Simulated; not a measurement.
# Sn: a trial structure relaxed, part 2 of 3

Aim: relax Sn from this start, random cell with space group Cmmm (No. 65), and see where it ends.

DFT PBE, scalar-relativistic, plane waves, PAW.

**3. A loose first relaxation (candidate A)**

Contents of input.yaml:

```yaml
crystal:
  lattice:
    - [2.6923403669, -4.6183440838, 0.0]
    - [2.6923403669, 4.6183440838, 0.0]
    - [0.0, 0.0, 2.9123667651]
  atoms:
    - { symbol: Sn, position: [0.3326883801, 0.6673116199, 0.5] }
    - { symbol: Sn, position: [0.6673116199, 0.3326883801, 0.5] }
basis:
  ecutwfc: 420
kpoints:
  mp_grid: { grid: [4, 4, 6] }
hamiltonian:
  xc: pbe
scf:
  occupations: { method: gaussian, width: 0.1 }
  lower_state_search: "off"
output:
  forces: true
  stress: true
  eigenvalues: true
relax:
  adjacent_minimum: "off"
  f_tol: 0.04
  max_steps: 70
  cell: { stress_tol: 0.4 }
```

What it wrote:

```text
Warning: RAYON_NUM_THREADS=1 ignored (pool sized by the plan → 1); use --threads N
Engine: dft, aarch64-unknown-linux-gnu
Pseudopotentials: kind: paw
Pseudopotential: Sn, paw, valence charge 14, recommended cutoff 420 eV (normal), Sn.paw
Functional definition: PBE
  parameter kappa = 0.804
  parameter beta = 0.06672455060314922
  exchange = pbe_x(kappa = kappa, mu = beta*pi^2/3)
  correlation = pbe_c(beta = beta)
Crystal: 2 atoms, lattice volume = 72.426 Å³
Basis set: ecut = 420 eV, 1431 PW (Γ), exchange–correlation on 72×72×40 points (8 copies of the dense FFT grid, shifted against one another)
Bands: 18, of which v1, the nominal top of the filled ones, is band 14 counted from 1 (13 counted from 0)
Symmetry: 8 space group operations
Space group: Cmmm (ITA 65), of the structure as read, at distance tolerance 4.2e-5 Å
k-points: 28 of 96
Non-local potential: Sn, projectors of the file, l = 0: 2, l = 1: 2, l = 2: 2, l = 3: 2
PAW form: soft (Blöchl's): semilocal exchange-correlation on the pseudo side does not see the compensation charge
PAW one-centre angular grid: Sn, 590 points (default); XC on 64 Gauss nodes
Initial density: superposition of atomic densities (neutral atoms: chi_scale 0, normalization atom), corrected by the library's trained network
Initial wavefunctions: pseudopotential atomic-orbital guess
Functional: x = pbe(κ = 0.804, μ = 0.2195149727645171), c = pbe(β = 0.06672455060314922)
SCF iter   1: F=—  HF=-12047.911677 eV  |F-HF|=—  |Δ(HF+E_count)|=         —  Δρ=8.93e-4  dr2=5.06e-4  ethr=1.77e-3  ⟨swp⟩=5.9  Hψ=2588  notcnv=0
preconditioner: auto → LDOS  [insulator: Δε(μ)=0.106 eV  Ē_g=19.897 eV  σ=0.100 eV  W_gap=0.53  n_scr=8 (ndim 8)  ℏωp=23.1 eV  f_vac=0.138  D(μ)=0.80/eV (n_scr^D=6)  ε∞_Penn≈2.3  β→1.0]
SCF iter   2: F=—  HF=-12047.910889 eV  |F-HF|=—  |Δ(HF+E_count)|=   7.88e-4  Δρ=6.61e-4  dr2=2.31e-4  ethr=1.81e-6  ⟨swp⟩=2.0  Hψ=1133  notcnv=0
SCF iter   3: F=—  HF=-12047.910783 eV  |F-HF|=—  |Δ(HF+E_count)|=   1.07e-4  Δρ=1.90e-4  dr2=2.37e-5  ethr=8.24e-7  ⟨swp⟩=2.0  Hψ=901  notcnv=0
SCF iter   4: F=—  HF=-12047.910781 eV  |F-HF|=—  |Δ(HF+E_count)|=   2.05e-6  Δρ=6.50e-5  dr2=2.60e-6  ethr=8.46e-8  ⟨swp⟩=2.0  Hψ=900  notcnv=0
SCF iter   5: F=—  HF=-12047.910780 eV  |F-HF|=—  |Δ(HF+E_count)|=   9.69e-7  Δρ=2.09e-5  dr2=4.64e-7  ethr=9.30e-9  ⟨swp⟩=2.0  Hψ=900  notcnv=0
SCF iter   6: F=-12047.910779 eV  HF=-12047.910779 eV  |F-HF|=2.13e-9  |Δ(HF+E_count)|=   1.18e-7  Δρ=3.65e-6  dr2=9.31e-9  ethr=3.57e-10  ⟨swp⟩=6.2  Hψ=2374  notcnv=0
SCF 1 converged in 6 iterations: F = -12047.910779 eV  dr2 = 9.31e-9
relax step   1: F+E_penalty+E_count = -12047.91077948 eV  Δ(F+E_penalty+E_count) = +0.000e0 eV  max|allowed force component| = 1.382e-2 eV/Å  Δτ_max = 0.0000 Å  P = +1.108 GPa  Ω = 72.426 Å³  (6 SCF iters, dr2 threshold 1.00e-7 eV, accepted)
Crystal: 2 atoms, lattice volume = 72.968 Å³
Basis set: ecut = 420 eV, 1425 PW (Γ), exchange–correlation on 72×72×40 points (8 copies of the dense FFT grid, shifted against one another)
Initial density: handed on by an earlier stage of this run
Initial wavefunctions: those handed on with the density
iter 1 solved again at ethr=4.98e-5 eV; its pass at ethr=3.10e-3 eV (dr2=1.39e-2 eV) is discarded
SCF iter   1: F=—  HF=-12048.134213 eV  |F-HF|=—  |Δ(HF+E_count)|=         —  Δρ=3.61e-3  dr2=1.56e-2  ethr=4.98e-5  ⟨swp⟩=2.0  Hψ=3194  notcnv=0
preconditioner: auto → none  [insulator: Δε(μ)=0.132 eV  Ē_g=19.839 eV  σ=0.100 eV  W_gap=0.61  n_scr=8 (ndim 8)  ℏωp=23.0 eV  f_vac=0.129  D(μ)=0.66/eV (n_scr^D=0)  ε∞_Penn≈2.3]
SCF iter   2: F=—  HF=-12048.128840 eV  |F-HF|=—  |Δ(HF+E_count)|=   5.37e-3  Δρ=1.24e-3  dr2=1.62e-3  ethr=4.98e-5  ⟨swp⟩=2.0  Hψ=578  notcnv=0
preconditioner: auto → LDOS  [insulator: Δε(μ)=0.130 eV  Ē_g=19.842 eV  σ=0.100 eV  W_gap=0.59  n_scr=8 (ndim 8)  ℏωp=23.0 eV  f_vac=0.128  D(μ)=0.77/eV (n_scr^D=4)  ε∞_Penn≈2.3  β→1.0]
SCF iter   3: F=—  HF=-12048.128355 eV  |F-HF|=—  |Δ(HF+E_count)|=   4.86e-4  Δρ=8.44e-5  dr2=6.42e-6  ethr=5.80e-6  ⟨swp⟩=2.0  Hψ=616  notcnv=0
SCF iter   4: F=—  HF=-12048.128360 eV  |F-HF|=—  |Δ(HF+E_count)|=   5.71e-6  Δρ=5.56e-5  dr2=3.34e-6  ethr=7.14e-10  ⟨swp⟩=8.6  Hψ=2729  notcnv=0
SCF iter   5: F=-12048.128359 eV  HF=-12048.128359 eV  |F-HF|=4.33e-8  |Δ(HF+E_count)|=   9.51e-7  Δρ=8.52e-6  dr2=5.84e-8  ethr=7.14e-10  ⟨swp⟩=4.6  Hψ=2411  notcnv=0
SCF 2 converged in 5 iterations: F = -12048.128359 eV  dr2 = 5.84e-8
relax step   2: F+E_penalty+E_count = -12048.12835932 eV  Δ(F+E_penalty+E_count) = -2.176e-1 eV  max|allowed force component| = 3.090e-3 eV/Å  Δτ_max = 0.0020 Å  P = -0.701 GPa  Ω = 72.968 Å³  energy of the carried Pulay correction = -1.565e-4 eV  (5 SCF iters, dr2 threshold 2.00e-7 eV, accepted)
Crystal: 2 atoms, lattice volume = 68.901 Å³
Basis set: ecut = 420 eV, 1349 PW (Γ), exchange–correlation on 72×72×40 points (8 copies of the dense FFT grid, shifted against one another)
iter 1 solved again at ethr=4.67e-5 eV; its pass at ethr=3.10e-3 eV (dr2=1.31e-2 eV) is discarded
SCF iter   1: F=—  HF=-12048.194268 eV  |F-HF|=—  |Δ(HF+E_count)|=         —  Δρ=3.77e-3  dr2=1.48e-2  ethr=4.67e-5  ⟨swp⟩=2.0  Hψ=3222  notcnv=0
preconditioner: auto → none  [insulator: Δε(μ)=0.420 eV  Ē_g=20.005 eV  σ=0.100 eV  W_gap=0.70  n_scr=8 (ndim 8)  ℏωp=23.7 eV  f_vac=0.099  D(μ)=0.75/eV (n_scr^D=0)  ε∞_Penn≈2.4]
SCF iter   2: F=—  HF=-12048.189586 eV  |F-HF|=—  |Δ(HF+E_count)|=   4.68e-3  Δρ=1.36e-3  dr2=1.58e-3  ethr=4.67e-5  ⟨swp⟩=2.0  Hψ=577  notcnv=0
SCF iter   3: F=—  HF=-12048.189250 eV  |F-HF|=—  |Δ(HF+E_count)|=   3.36e-4  Δρ=1.84e-4  dr2=1.29e-5  ethr=5.63e-6  ⟨swp⟩=2.0  Hψ=620  notcnv=0
SCF iter   4: F=—  HF=-12048.189260 eV  |F-HF|=—  |Δ(HF+E_count)|=   9.40e-6  Δρ=2.38e-5  dr2=3.46e-7  ethr=4.61e-8  ⟨swp⟩=2.4  Hψ=887  notcnv=0
SCF iter   5: F=-12048.189260 eV  HF=-12048.189260 eV  |F-HF|=1.59e-9  |Δ(HF+E_count)|=   5.53e-8  Δρ=7.70e-6  dr2=4.17e-8  ethr=7.14e-10  ⟨swp⟩=6.8  Hψ=2475  notcnv=0
SCF 3 converged in 5 iterations: F = -12048.189260 eV  dr2 = 4.17e-8
relax step   3: F+E_penalty+E_count = -12048.18925963 eV  Δ(F+E_penalty+E_count) = -6.090e-2 eV  max|allowed force component| = 1.879e-2 eV/Å  Δτ_max = 0.0039 Å  P = +1.116 GPa  Ω = 68.901 Å³  energy of the carried Pulay correction = +3.370e-4 eV  (5 SCF iters, dr2 threshold 2.00e-7 eV, accepted)
Crystal: 2 atoms, lattice volume = 69.894 Å³
Basis set: ecut = 420 eV, 1361 PW (Γ), exchange–correlation on 72×72×40 points (8 copies of the dense FFT grid, shifted against one another)
iter 1 solved again at ethr=2.36e-6 eV; its pass at ethr=3.10e-3 eV (dr2=6.62e-4 eV) is discarded
SCF iter   1: F=—  HF=-12048.207917 eV  |F-HF|=—  |Δ(HF+E_count)|=         —  Δρ=8.60e-4  dr2=7.58e-4  ethr=2.36e-6  ⟨swp⟩=2.2  Hψ=3411  notcnv=0
preconditioner: auto → none  [insulator: Δε(μ)=0.382 eV  Ē_g=19.969 eV  σ=0.100 eV  W_gap=0.65  n_scr=8 (ndim 8)  ℏωp=23.5 eV  f_vac=0.110  D(μ)=0.66/eV (n_scr^D=0)  ε∞_Penn≈2.4]
SCF iter   2: F=—  HF=-12048.207688 eV  |F-HF|=—  |Δ(HF+E_count)|=   2.29e-4  Δρ=3.34e-4  dr2=9.38e-5  ethr=2.36e-6  ⟨swp⟩=2.0  Hψ=584  notcnv=0
SCF iter   3: F=—  HF=-12048.207664 eV  |F-HF|=—  |Δ(HF+E_count)|=   2.37e-5  Δρ=4.52e-5  dr2=1.13e-6  ethr=3.35e-7  ⟨swp⟩=2.0  Hψ=618  notcnv=0
SCF iter   4: F=—  HF=-12048.207665 eV  |F-HF|=—  |Δ(HF+E_count)|=   8.17e-7  Δρ=2.07e-5  dr2=4.57e-7  ethr=7.14e-10  ⟨swp⟩=7.4  Hψ=2522  notcnv=0
SCF iter   5: F=-12048.207665 eV  HF=-12048.207665 eV  |F-HF|=3.46e-9  |Δ(HF+E_count)|=   6.52e-8  Δρ=3.44e-6  dr2=7.31e-9  ethr=7.14e-10  ⟨swp⟩=6.1  Hψ=2221  notcnv=0
SCF 4 converged in 5 iterations: F = -12048.207665 eV  dr2 = 7.31e-9
relax step   4: F+E_penalty+E_count = -12048.20766463 eV  Δ(F+E_penalty+E_count) = -1.841e-2 eV  max|allowed force component| = 4.055e-3 eV/Å  Δτ_max = 0.0014 Å  P = +0.439 GPa  Ω = 69.894 Å³  energy of the carried Pulay correction = +2.135e-4 eV  (5 SCF iters, dr2 threshold 2.00e-7 eV, accepted)
Crystal: 2 atoms, lattice volume = 70.410 Å³
Basis set: ecut = 420 eV, 1385 PW (Γ), exchange–correlation on 72×72×40 points (8 copies of the dense FFT grid, shifted against one another)
iter 1 solved again at ethr=1.95e-7 eV; its pass at ethr=3.10e-3 eV (dr2=5.46e-5 eV) is discarded
SCF iter   1: F=—  HF=-12048.208955 eV  |F-HF|=—  |Δ(HF+E_count)|=         —  Δρ=2.43e-4  dr2=5.04e-5  ethr=1.95e-7  ⟨swp⟩=3.0  Hψ=3148  notcnv=0
preconditioner: auto → none  [insulator: Δε(μ)=0.383 eV  Ē_g=19.942 eV  σ=0.100 eV  W_gap=0.66  n_scr=8 (ndim 8)  ℏωp=23.4 eV  f_vac=0.112  D(μ)=0.66/eV (n_scr^D=0)  ε∞_Penn≈2.4]
SCF iter   2: F=—  HF=-12048.208943 eV  |F-HF|=—  |Δ(HF+E_count)|=   1.20e-5  Δρ=1.07e-4  dr2=7.69e-6  ethr=1.80e-7  ⟨swp⟩=2.0  Hψ=565  notcnv=0
SCF iter   3: F=—  HF=-12048.208943 eV  |F-HF|=—  |Δ(HF+E_count)|=   1.24e-7  Δρ=1.91e-5  dr2=3.90e-7  ethr=2.75e-8  ⟨swp⟩=2.3  Hψ=702  notcnv=0
SCF iter   4: F=-12048.208943 eV  HF=-12048.208943 eV  |F-HF|=1.37e-8  |Δ(HF+E_count)|=   3.27e-8  Δρ=7.65e-6  dr2=5.18e-8  ethr=7.14e-10  ⟨swp⟩=6.3  Hψ=2362  notcnv=0
SCF 5 converged in 4 iterations: F = -12048.208943 eV  dr2 = 5.18e-8
relax step   5: F+E_penalty+E_count = -12048.20894267 eV  Δ(F+E_penalty+E_count) = -1.278e-3 eV  max|allowed force component| = 5.394e-3 eV/Å  Δτ_max = 0.0018 Å  P = +0.150 GPa  Ω = 70.410 Å³  energy of the carried Pulay correction = +1.424e-4 eV  (4 SCF iters, dr2 threshold 2.00e-7 eV, accepted)
Basis set: ecut = 420 eV, 1385 PW (Γ), exchange–correlation on 72×72×48 points (8 copies of the dense FFT grid, shifted against one another)
Initial wavefunctions: pseudopotential atomic-orbital guess (no wavefunctions were taken with the density)
iter 1 solved again at ethr=2.63e-7 eV; its pass at ethr=3.10e-3 eV (dr2=7.37e-5 eV) is discarded
SCF iter   1: F=—  HF=-12048.208843 eV  |F-HF|=—  |Δ(HF+E_count)|=         —  Δρ=5.97e-5  dr2=3.72e-7  ethr=2.63e-7  ⟨swp⟩=2.7  Hψ=3842  notcnv=0
preconditioner: auto → none  [insulator: Δε(μ)=0.386 eV  Ē_g=19.941 eV  σ=0.100 eV  W_gap=0.66  n_scr=8 (ndim 8)  ℏωp=23.4 eV  f_vac=0.110  D(μ)=0.66/eV (n_scr^D=0)  ε∞_Penn≈2.4]
SCF iter   2: F=—  HF=-12048.208843 eV  |F-HF|=—  |Δ(HF+E_count)|=   6.81e-7  Δρ=3.00e-5  dr2=8.56e-8  ethr=1.33e-9  ⟨swp⟩=2.4  Hψ=892  notcnv=0
SCF iter   3: F=—  HF=-12048.208844 eV  |F-HF|=—  |Δ(HF+E_count)|=   5.18e-7  Δρ=5.50e-6  dr2=2.42e-8  ethr=3.06e-10  ⟨swp⟩=2.0  Hψ=900  notcnv=0
SCF iter   4: F=-12048.208844 eV  HF=-12048.208844 eV  |F-HF|=5.71e-10  |Δ(HF+E_count)|=   2.97e-9  Δρ=1.08e-6  dr2=2.61e-10  ethr=4.57e-12  ⟨swp⟩=4.3  Hψ=2294  notcnv=0
SCF 6 converged in 4 iterations: F = -12048.208844 eV  dr2 = 2.61e-10
relax step   6: F+E_penalty+E_count = -12048.20884394 eV  Δ(F+E_penalty+E_count) = +9.872e-5 eV  max|allowed force component| = 5.411e-3 eV/Å  Δτ_max = 0.0000 Å  P = +0.145 GPa  Ω = 70.410 Å³  stress off target by 2.01e-1 GPa  SCF on the basis re-selected at this cell (its energy is not comparable with the rows above)  (4 SCF iters)
basis re-selected at this cell: Δ(F+E_penalty+E_count) = +9.872e-5 eV, ΔP = -0.005 GPa vs the last step (what re-selecting the basis moved, of the pressure what is left beyond the Pulay correction that the steps carried, after the strain that the cell walked since its last selection, with what the two solves' SCF thresholds leave and, on support functions, any second-order correction that the steps lacked; it is no measure of the basis error at this ecutwfc). The dense FFT grid was sized anew with the basis: this SCF ran on 36×36×24 points, the steps before it on 36×36×20, so part of this shift can come from that change (see relax.cell in the input reference). This SCF's stress stands 2.01e-1 GPa from its target on what of the cell is left free (relax.cell.stress_tol is 4.00e-1 GPa) and its largest allowed force component is 5.41e-3 eV/Å (relax.f_tol is 4.00e-2 eV/Å): within both
SCF converged after 4 iterations
Free energy (F): -12048.208844 eV
Harris-Foulkes:  -12048.208844 eV  (|F-HF|=5.71e-10)
Internal energy: -12048.205552 eV  (E = F + TS)
E sigma→0 (E₀):  -12048.207198 eV
Entropy (-TS):   -0.003292 eV (-1.646 meV/atom)
Fermi energy:    7.249907 eV
--- Per-component energies (eV) ---
  E_band       = -257.204833
  E_kinetic    = 372.208574
  E_local      = -2328.381897  (includes V_loc(G=0)·N_el)
  E_nonlocal   = -64.704640
  E_hartree    = 1332.623985
  E_xc         = -764.198403
  E_vxc        = -190.838871  (∫ρ·V_xc dr)
  E_paw        = -8272.699921  (= ΣΔE_a)
  E_vpaw       = -710.736175  (= ΣTr[D̂ρ^β])
  E_aug_tail   = -0.000001  (compensation charges beyond the density's cutoff)
  E_ewald      = -2323.053250
  E_smearing   = -0.003292  (= −TS)
  E_closure    = 0.000000  (closes the sum)
  Σ components = -12048.208844   (vs F -12048.208844, Δ=0.00e0)
--- Forces (eV/Å), atoms counted from 1 ---
  atom   1  Sn     0.00000000     0.00541072     0.00000000
  atom   2  Sn     0.00000000    -0.00541072     0.00000000
  max |Σ_I F_I| component: 8.67e-19 eV/Å
--- Stress (GPa, compression-positive) ---
        0.099558       0.000000       0.000000
        0.000000       0.135808       0.000000
        0.000000       0.000000       0.200679
  P = ⅓ Tr σ = 0.1453 GPa (1.453 kbar)
--- Band table (eV; the first three rows and the last of 28) ---
  k-point 0: bands = ["-14.2866", "-14.1138", "-14.1130", "-14.1023", "-14.0341", "-14.0339", "-13.9674", "-13.9667", "-13.9313", "-13.9310", "-2.9170", "2.8778", "5.2864", "5.2885", "8.7954", "8.8018", "11.7572", "12.3791"]
  k-point 1: bands = ["-14.2245", "-14.1116", "-14.1108", "-14.0598", "-14.0596", "-14.0323", "-13.9660", "-13.9653", "-13.9502", "-13.9499", "-2.5032", "3.2865", "5.6794", "5.6815", "9.0634", "9.2024", "9.2088", "12.1572"]
  k-point 2: bands = ["-14.1150", "-14.1146", "-14.1029", "-14.1021", "-14.1000", "-13.9917", "-13.9914", "-13.9591", "-13.9584", "-13.8908", "-1.3164", "4.5399", "5.2365", "6.6824", "6.6848", "10.2358", "10.3200", "10.3265"]
  k-point 27: bands = ["-14.1819", "-14.1751", "-14.1489", "-14.1082", "-14.0517", "-14.0432", "-13.9999", "-13.8693", "-13.8518", "-13.8314", "1.0348", "2.3882", "4.2873", "5.5081", "6.5153", "9.0570", "11.8530", "11.9399"]
--- Relaxed structure (5 steps of the walk, 5 accepted, 1 SCFs on fresh bases) ---
  F+E_penalty+E_count = -12048.20884394 eV   max|allowed force component| = 5.411e-3 eV/Å   (the final SCF, on the basis selected at the relaxed cell)
  cell:  # Å, volume = 70.4098 Å³
    - [2.543629367449733, -4.403628873944251, 0.0]
    - [2.543629367449733, 4.403628873944251, 0.0]
    - [0.0, 0.0, 3.142958845550284]
  atoms:
    - { symbol: Sn, position: [0.3333651677509328, 0.6666348322490672, 0.5] }
    - { symbol: Sn, position: [0.6666348322490672, 0.3333651677509328, 0.5] }
```

Run time: 12 s. Hardware: 1 thread of an Arm CPU, shared host; peak memory 0.33 GiB.

The steps of the relaxation:

| step | E - E(step 1) (eV/cell) | largest force component (eV/Å) | pressure (GPa) | volume (Å³) |
| --- | --- | --- | --- | --- |
| 1 | 0.0000 | 0.0138 | 1.11 | 72.43 |
| 2 | -0.2176 | 0.0031 | -0.70 | 72.97 |
| 3 | -0.2785 | 0.0188 | 1.12 | 68.90 |
| 4 | -0.2969 | 0.0041 | 0.44 | 69.89 |
| 5 | -0.2982 | 0.0054 | 0.15 | 70.41 |
| 6 | -0.2981 | 0.0054 | 0.15 | 70.41 |

Step 1 is the start. Step 6 repeats the geometry before it on a plane-wave basis chosen anew for that cell, so its energy need not be comparable with the rows above.

Lengths and angles in the start's conventional setting:

|  | before | after | change |
| --- | --- | --- | --- |
| a (Å) | 5.385 | 5.087 | -5.5 % |
| b (Å) | 9.237 | 8.807 | -4.6 % |
| c (Å) | 2.912 | 3.143 | +7.9 % |
| volume (Å³/atom) | 36.21 | 35.20 | -2.8 % |
| shortest distance (Å) | 2.912 | 2.935 | +0.8 % |
| space group (0.01 Å) | Cmmm | P6/mmm | changed |

Forces and stress were held to the start's 8 operations: a distortion of lower symmetry was not tested.

(Part 2 of 3 ends here.)
